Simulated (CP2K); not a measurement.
**PM3 run of C2H4AlNO (SMILES N=C=C[O][AlH2])**

What is the energy change on altering one bond length of C2H4AlNO at PM3? 

Program for the calculation: CP2K 2026.2.

2 further runs of the same task are left out: 2 set aside as unsound or not needed.

## 1. The structure to begin with

C2H4AlNO has 9 atoms, charge 0, and is taken as a singlet. As SMILES, `N=C=C[O][AlH2]`. The shape comes from GFN2-xTB, which is rough for such elements, and wasn't checked as a minimum. This is one conformer, not always the lowest.

Bond lengths: N1–C2 1.216 Å, C2–C3 1.303 Å, C3–O4 1.370 Å, O4–Al5 1.645 Å, N1–H6 1.015 Å, C3–H7 1.082 Å, Al5–H8 1.532 Å, Al5–H9 1.531 Å. Angles: N1–C2–C3 170.4°, C2–C3–O4 124.4°, C3–O4–Al5 178.2°, C2–N1–H6 120.7°, C2–C3–H7 119.6°, O4–C3–H7 116.0°, O4–Al5–H8 119.9°, O4–Al5–H9 118.5°, H8–Al5–H9 121.5°.

## 2. Energy and forces at PM3

job.inp

```
&GLOBAL
  PROJECT_NAME job
  RUN_TYPE ENERGY_FORCE
  PRINT_LEVEL MEDIUM
&END GLOBAL

&FORCE_EVAL
  METHOD Quickstep
  &DFT
    CHARGE 0
    MULTIPLICITY 1
    # Quickstep
    &QS
      METHOD PM3
      EPS_DEFAULT 1.0E-10
      &SE
        &COULOMB
          CUTOFF [angstrom] 50
          RC_RANGE [angstrom] 0
        &END COULOMB
        &EXCHANGE
          CUTOFF [angstrom] 50
          RC_RANGE [angstrom] 0
        &END EXCHANGE
      &END SE
    &END QS
    &POISSON
      PERIODIC NONE
      POISSON_SOLVER ANALYTIC
    &END POISSON
    &SCF
      SCF_GUESS ATOMIC
      EPS_SCF 1.0E-07
      MAX_SCF 100
      &DIAGONALIZATION
        ALGORITHM STANDARD
      &END DIAGONALIZATION
      &MIXING
        METHOD DIRECT_P_MIXING
        ALPHA 0.4
      &END MIXING
    &END SCF
    &PRINT
      &MOMENTS
        PERIODIC F
        REFERENCE COM
        MAX_MOMENT 1
      &END MOMENTS
      &MO ON
        ENERGIES T
        OCCUPATION_NUMBERS T
        NDIGITS 6
        &EACH
          QS_SCF 0
        &END EACH
        ADD_LAST NUMERIC
      &END MO
      &HIRSHFELD OFF
      &END HIRSHFELD
    &END PRINT
  &END DFT
  # structure
  &SUBSYS
    # box in angstrom
    &CELL
      ABC [angstrom] 12.1 13.1 12.4
      PERIODIC NONE
    &END CELL
    &COORD
      N      0.912120     2.231910    -1.289260
      C      0.782810     1.060510    -0.989570
      C      0.812370    -0.160680    -0.534740
      O     -0.079140    -0.669520     0.372290
      Al    -1.158980    -1.233330     1.477160
      H      0.448580     2.611570    -2.108560
      H      1.573230    -0.845110    -0.887390
      H     -2.522090    -0.550850     1.631710
      H     -0.768900    -2.444510     2.328350
    &END COORD
    &TOPOLOGY
      &CENTER_COORDINATES
      &END CENTER_COORDINATES
    &END TOPOLOGY
  &END SUBSYS
  # extra output
  &PRINT
    &FORCES ON
    &END FORCES
  &END PRINT
&END FORCE_EVAL
```

Run with:

```console
$ OMP_NUM_THREADS=1 cp2k.psmp -i job.inp > job.out 2>&1
```

Output:

```text
CP2K| version string:                                       CP2K version 2026.2
[...]
 GLOBAL| Method name                                                        CP2K
[...]
 GLOBAL| Run type                                                   ENERGY_FORCE
[...]
                             - Atoms:                                          9
[...]
                             - Spherical basis functions:                     24
[...]
 Number of electrons:                                                         26
[...]
     1 P_Mix/Diag. 0.40E+00    0.0     0.76901191       -23.0247208456 -2.30E+01
[...]
    27 DIIS/Diag.  0.99E-07    0.0     0.00000005       -29.4229815333 -3.55E-14
  *** SCF run converged in    27 steps ***
  Core-core repulsion energy [eV]:                           1570.14662169450548
  Core Hamiltonian energy [eV]:                             -1264.11729730741786
  Two-electron integral energy [eV]:                        -2213.33873818916436
  Electronic energy [eV]:                                   -2370.78666640199981
  Total energy [eV]:                                         -800.64004470749444
  Atomic reference energy [eV]:                               803.36214913642903
  Heat of formation [kcal/mol]:                                62.77322436038050
[...]
 SE_DIPOLE| Moment [Debye]         -0.15412227       0.01499534       1.81351070
 SE_DIPOLE| Derivative [a.u.]       0.00000000       0.00000000       0.00000000
 ENERGY| Total FORCE_EVAL ( QS ) energy [hartree]            -29.422981533318470
 FORCES| Atomic forces [hartree/bohr]
 FORCES|   Atom     x               y               z               |f|
 FORCES|      1 -4.32462794E-03  5.58950665E-02 -2.85341561E-02   6.29059530E-02
 FORCES|      2 -1.08646902E-02 -1.43706937E-02  3.22988850E-03   1.83027460E-02
 FORCES|      3 -3.39400156E-02 -4.45258373E-02  4.56646888E-02   7.22477588E-02
 FORCES|      4  6.00936718E-02  3.27051606E-02 -6.08642913E-02   9.15714960E-02
 FORCES|      5 -1.85514467E-02 -7.74694899E-03  1.84154567E-02   2.72635368E-02
 FORCES|      6  9.25598472E-03 -7.94388084E-03  1.63140178E-02   2.03697244E-02
 FORCES|      7  4.65523006E-03 -1.00740133E-02 -4.12347448E-04   1.11052664E-02
 FORCES|      8 -3.22212078E-03 -1.68425811E-03  3.23273556E-03   4.86511735E-03
 FORCES|      9 -3.10198537E-03 -2.25459474E-03  2.95400763E-03   4.84062721E-03
 FORCES| Sum    -7.07767178E-16  5.68989300E-16  3.33066907E-16
 FORCES| Total atomic force                                       9.67272850E-16
[...]
```

It took 0.95 s on 1 thread of Intel Xeon 6975P-C (Granite Rapids), shared host; peak memory 0.18 GiB.

## 3. The distorted shape

qs.inp

```
&GLOBAL
 PROJECT qs
 RUN_TYPE ENERGY_FORCE
 PRINT_LEVEL MEDIUM
&END GLOBAL

&FORCE_EVAL
 METHOD QS
 &DFT
  CHARGE 0
  MULTIPLICITY 1
  &QS
   METHOD PM3
   EPS_DEFAULT 1.0E-10
   &SE
    &COULOMB
     CUTOFF [angstrom] 50
     RC_RANGE [angstrom] 0
    &END COULOMB
    &EXCHANGE
     CUTOFF [angstrom] 50
     RC_RANGE [angstrom] 0
    &END EXCHANGE
   &END SE
  &END QS
  &POISSON
   PERIODIC NONE
   POISSON_SOLVER ANALYTIC
  &END POISSON
  &SCF
   SCF_GUESS ATOMIC
   EPS_SCF 1.0E-07
   MAX_SCF 100
   &DIAGONALIZATION
    ALGORITHM STANDARD
   &END DIAGONALIZATION
   &MIXING
    METHOD DIRECT_P_MIXING
    ALPHA 0.4
   &END MIXING
  &END SCF
  &PRINT
   &MOMENTS
    PERIODIC F
    REFERENCE COM
    MAX_MOMENT 1
   &END MOMENTS
   &MO ON
    ENERGIES T
    OCCUPATION_NUMBERS T
    NDIGITS 6
    &EACH
     QS_SCF 0
    &END EACH
    ADD_LAST NUMERIC
   &END MO
   &HIRSHFELD OFF
   &END HIRSHFELD
  &END PRINT
 &END DFT
 &SUBSYS
  &CELL
   ABC [angstrom] 12.1 13 12.4
   PERIODIC NONE
  &END CELL
  &COORD
   N      0.865758     2.269882    -1.371204
   C      0.736448     1.098482    -1.071514
   C      0.766008    -0.122708    -0.616684
   O     -0.125502    -0.631548     0.290346
   Al    -1.205342    -1.195358     1.395216
   H      0.448580     2.611570    -2.108560
   H      1.526868    -0.807138    -0.969334
   H     -2.568452    -0.512878     1.549766
   H     -0.815262    -2.406538     2.246406
  &END COORD
  &TOPOLOGY
   &CENTER_COORDINATES
   &END CENTER_COORDINATES
  &END TOPOLOGY
 &END SUBSYS
 &PRINT
  &FORCES ON
  &END FORCES
 &END PRINT
&END FORCE_EVAL
```

Run with:

```console
$ OMP_NUM_THREADS=1 cp2k.psmp -i qs.inp > qs.out 2>&1
```

Output:

```text
CP2K| version string:                                       CP2K version 2026.2
[...]
 GLOBAL| Method name                                                        CP2K
[...]
 GLOBAL| Run type                                                   ENERGY_FORCE
[...]
                             - Atoms:                                          9
[...]
                             - Spherical basis functions:                     24
[...]
 Number of electrons:                                                         26
[...]
     1 P_Mix/Diag. 0.40E+00    0.0     0.76675339       -22.9743044797 -2.30E+01
[...]
    27 DIIS/Diag.  0.99E-07    0.0     0.00000005       -29.4187948565 -7.82E-14
  *** SCF run converged in    27 steps ***
  Core-core repulsion energy [eV]:                           1575.56567129163750
  Core Hamiltonian energy [eV]:                             -1264.63621780270842
  Two-electron integral energy [eV]:                        -2222.91114585364312
  Electronic energy [eV]:                                   -2376.09179072953020
  Total energy [eV]:                                         -800.52611943789259
  Atomic reference energy [eV]:                               803.36214913642903
  Heat of formation [kcal/mol]:                                65.40040369744850
[...]
 SE_DIPOLE| Moment [Debye]         -0.20188700      -0.08498179       1.82638373
 SE_DIPOLE| Derivative [a.u.]       0.00000000       0.00000000       0.00000000
 ENERGY| Total FORCE_EVAL ( QS ) energy [hartree]            -29.418794856514204
 FORCES| Atomic forces [hartree/bohr]
 FORCES|   Atom     x               y               z               |f|
 FORCES|      1  3.59744842E-02  2.27317092E-02  4.28332320E-02   6.03786376E-02
 FORCES|      2 -1.02579007E-02 -1.80753523E-02  5.59008660E-03   2.15218948E-02
 FORCES|      3 -3.36523457E-02 -4.42681229E-02  4.56402618E-02   7.19387279E-02
 FORCES|      4  5.98462199E-02  3.25806775E-02 -6.06576602E-02   9.12273113E-02
 FORCES|      5 -1.84203272E-02 -7.69229924E-03  1.82700452E-02   2.70605704E-02
 FORCES|      6 -3.17373289E-02  2.87572936E-02 -5.74731477E-02   7.16756771E-02
 FORCES|      7  4.59969205E-03 -1.00855361E-02 -4.28438845E-04   1.10931855E-02
 FORCES|      8 -3.23558552E-03 -1.67945058E-03  3.25346210E-03   4.88616245E-03
 FORCES|      9 -3.11690818E-03 -2.26891928E-03  2.97215903E-03   4.86794008E-03
 FORCES| Sum     3.19189120E-16 -2.53269627E-16  8.32667268E-17
 FORCES| Total atomic force                                       4.15885256E-16
[...]
```

Wall time 0.94 s (1 thread of Intel Xeon 6975P-C (Granite Rapids), shared host); peak memory 0.18 GiB.

## 4. Results

Level: PM3.

| quantity | value |
| --- | --- |
| first shape: total energy | -29.42298 Eh |
| first shape: dipole moment | 1.82 D |
| first shape: HOMO energy | -8.46 eV |
| first shape: heat of formation at this unrelaxed shape | 62.8 kcal/mol |
| first shape: largest force on an atom | 4.709 eV/Å |
| distorted shape: total energy | -29.41879 Eh |
| distorted shape: dipole moment | 1.84 D |
| distorted shape: HOMO energy | -8.45 eV |
| distorted shape: heat of formation at this unrelaxed shape | 65.4 kcal/mol |
| distorted shape: largest force on an atom | 4.691 eV/Å |
| energy change with the N1–H6 bond shortened from 1.015 to 0.913 Å | 0.114 eV |

With the N1–H6 bond shortened from 1.015 to 0.913 Å the energy rises by 0.11 eV (11.0 kJ/mol). The first shape isn't relaxed at this level, so the change isn't measured from a minimum. The largest force (first shape) is 4.71 eV/Å: the shape isn't a stationary point for this species at this level.
